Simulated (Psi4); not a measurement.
# MN15/pcseg-4 (density fitting, sweep point 5) run of SiH3Br (SiBrH3)

Aim: the vertical ionisation energy of SiH3Br (SiBrH3) at MN15/pcseg-4 (density fitting, sweep point 5), from 2 runs. 

The calculation is run with Psi4 1.11.

**1. The molecule**

SiH3Br: 5 atoms, total charge 0, spin state singlet. SMILES: `[H][Si]([H])([H])Br`. The shape is that of a GFN2-xTB optimisation.

Bond lengths: Si1–Br2 2.210 Å, Si1–H3 1.454 Å, Si1–H4 1.454 Å, Si1–H5 1.453 Å. Angles: Br2–Si1–H3 105.6°, Br2–Si1–H4 105.6°, Br2–Si1–H5 105.7°, H3–Si1–H4 113.0°, H3–Si1–H5 113.0°, H4–Si1–H5 113.0°.

**2. A single-point energy at MN15/pcseg-4 (density fitting, sweep point 5)**

The input, job.inp:

```
memory 1600 mb

molecule molecule1 {
  0 1
  Si    -0.00315584     0.00355269    -0.39196699
  Br     0.02486880    -0.03732209     3.78478128
  H      2.63817105     0.02059801    -1.14600551
  H     -1.33773712     2.29749123    -1.09999068
  H     -1.32214688    -2.28433873    -1.14683699
  units bohr
  symmetry c1
}

set globals {
  puream               true
  scf_type             df
  dft_radial_points    99
  dft_spherical_points 590
}

E = energy('mn15/pcseg-4')
print_variables()
```

Run with:

```console
$ psi4 job.inp job.out -n 1
```

job.out:

```text
[...]
  Running in c1 symmetry.
[...]
  Nuclear repulsion =  152.061548387040659
[...]
  Multiplicity = 1
[...]
  Nalpha       = 26
  Nbeta        = 26
[...]
    Number of basis functions: 399
[...]
   @DF-RKS iter   1: -2865.47883613698468   -1.32697e+00   4.84472e-03 ADIIS/DIIS
[...]
   @DF-RKS iter   7: -2865.88933810738899   -3.31786e-07   3.10160e-07 DIIS
[...]
    Orbital Energies [Eh]
    ---------------------
    Doubly Occupied:
       1A   -479.914327     2A    -65.327597     3A    -61.197257
       4A    -55.835425     5A    -55.832210     6A    -55.832209
       7A     -8.289311     8A     -6.386718     9A     -6.379604
      10A     -6.379602    11A     -5.203644    12A     -3.729787
      13A     -3.725746    14A     -3.725745    15A     -2.672443
      16A     -2.670342    17A     -2.670340    18A     -2.664647
      19A     -2.664647    20A     -0.812951    21A     -0.589838
      22A     -0.425926    23A     -0.425891    24A     -0.402633
      25A     -0.334515    26A     -0.334480
[...]
  @DF-RKS Final Energy: -2865.88933810738899
   => Energetics <=
    Nuclear Repulsion Energy =            152.0615483870406592
    One-Electron Energy =               -4288.0636718488121915
    Two-Electron Energy =                1334.9899093751016608
    DFT Exchange-Correlation Energy =     -64.8771240207192648
    Empirical Dispersion Energy =           0.0000000000000000
    VV10 Nonlocal Energy =                  0.0000000000000000
    Total Energy =                      -2865.8893381073889941
[...]
 Multipole Moments:
 ------------------------------------------------------------------------------------
     Multipole            Electronic (a.u.)      Nuclear  (a.u.)        Total (a.u.)
 ------------------------------------------------------------------------------------
 L = 1.  Multiply by 2.5417464519 to convert [e a0] to [Debye]
 Dipole X            :          0.0672026           -0.0718287           -0.0046260
 Dipole Y            :         -0.1016521            0.1075018            0.0058497
 Dipole Z            :         10.2871578          -10.9102759           -0.6231181
 Magnitude           :                                                    0.6231627
[...]
```

Wall time 2.3 min (1 thread of Intel Xeon Platinum 8259CL at 2.50GHz (Skylake/Cascade Lake), shared host); peak memory 1.6 GiB.

**3. The doublet cation, same level**

The input, brh3si.in:

```
memory 1600 MB

molecule m {
  1 2
  Si    -0.00315584     0.00355269    -0.39196699
  Br     0.02486880    -0.03732209     3.78478128
  H      2.63817105     0.02059801    -1.14600551
  H     -1.33773712     2.29749123    -1.09999068
  H     -1.32214688    -2.28433873    -1.14683699
  units bohr
  symmetry c1
}

set basis pcseg-4
set reference uks
set puream true
set scf_type df
set dft_radial_points 99
set dft_spherical_points 590
set maxiter 150

energy_value, wavefunction = energy('mn15', return_wfn=True)
```

Run with:

```console
$ psi4 -i brh3si.in -o brh3si.out -n 1
```

brh3si.out:

```text
[...]
  Running in c1 symmetry.
[...]
  Nuclear repulsion =  152.061548387040659
[...]
  Multiplicity = 2
[...]
  Nalpha       = 26
  Nbeta        = 25
[...]
    Number of basis functions: 399
[...]
   @DF-UKS iter   1: -2865.18537601687922   -1.03351e+00   4.53778e-03 DIIS/ADIIS
[...]
   @DF-UKS iter   9: -2865.49250772842697   -4.03905e-07   4.30483e-07 DIIS
[...]
   @S^2 Observed:                7.548582195E-01
[...]
    Orbital Energies [Eh]
    ---------------------
    Alpha Occupied:
       1A   -480.247449     2A    -65.550586     3A    -61.529371
       4A    -56.168784     5A    -56.163976     6A    -56.160833
       7A     -8.618445     8A     -6.721428     9A     -6.709638
      10A     -6.702617    11A     -5.428379    12A     -3.955964
      13A     -3.950010    14A     -3.948726    15A     -3.005906
      16A     -3.004192    17A     -2.998573    18A     -2.990080
      19A     -2.989526    20A     -1.129483    21A     -0.823536
      22A     -0.691746    23A     -0.675182    24A     -0.661112
      25A     -0.620356    26A     -0.598466
    Alpha Virtual:
[...]
  @DF-UKS Final Energy: -2865.49250772842697
   => Energetics <=
    Nuclear Repulsion Energy =            152.0615483870406592
    One-Electron Energy =               -4272.9547942217723175
    Two-Electron Energy =                1320.0948736299649227
    DFT Exchange-Correlation Energy =     -64.6941355236598952
    Empirical Dispersion Energy =           0.0000000000000000
    VV10 Nonlocal Energy =                  0.0000000000000000
    Total Energy =                      -2865.4925077284265171
[...]
 Multipole Moments:
 ------------------------------------------------------------------------------------
     Multipole            Electronic (a.u.)      Nuclear  (a.u.)        Total (a.u.)
 ------------------------------------------------------------------------------------
 L = 1.  Multiply by 2.5417464519 to convert [e a0] to [Debye]
 Dipole X            :          0.1412166           -0.0718287            0.0693880
 Dipole Y            :         -0.0598841            0.1075018            0.0476177
 Dipole Z            :          9.9046781          -10.9102759           -1.0055978
 Magnitude           :                                                    1.0091130
[...]
```

Wall time 4.4 min (1 thread of Intel Xeon Platinum 8259CL at 2.50GHz (Skylake/Cascade Lake), shared host); peak memory 1.6 GiB.

**4. Outcome**

Level: MN15/pcseg-4 (density fitting, sweep point 5).

```
                                          quantity           value
                      singlet SiH3Br: total energy  -2865.88934 Eh
                     singlet SiH3Br: dipole moment          1.58 D
                       singlet SiH3Br: HOMO energy        -9.10 eV
                       singlet SiH3Br: LUMO energy         0.01 eV
                     singlet SiH3Br: HOMO–LUMO gap         9.12 eV
                      doublet cation: total energy  -2865.49251 Eh
doublet cation: HOMO energy (highest over α and β)       -16.04 eV
 doublet cation: LUMO energy (lowest over α and β)       -12.44 eV
                              doublet cation: ⟨S²⟩           0.755
vertical ionisation energy (to the doublet cation)       10.798 eV
```

The vertical ionisation energy comes to 10.80 eV (249 kcal/mol). The negative HOMO energy of the first species, 9.10 eV, lies 1.70 eV below that difference.
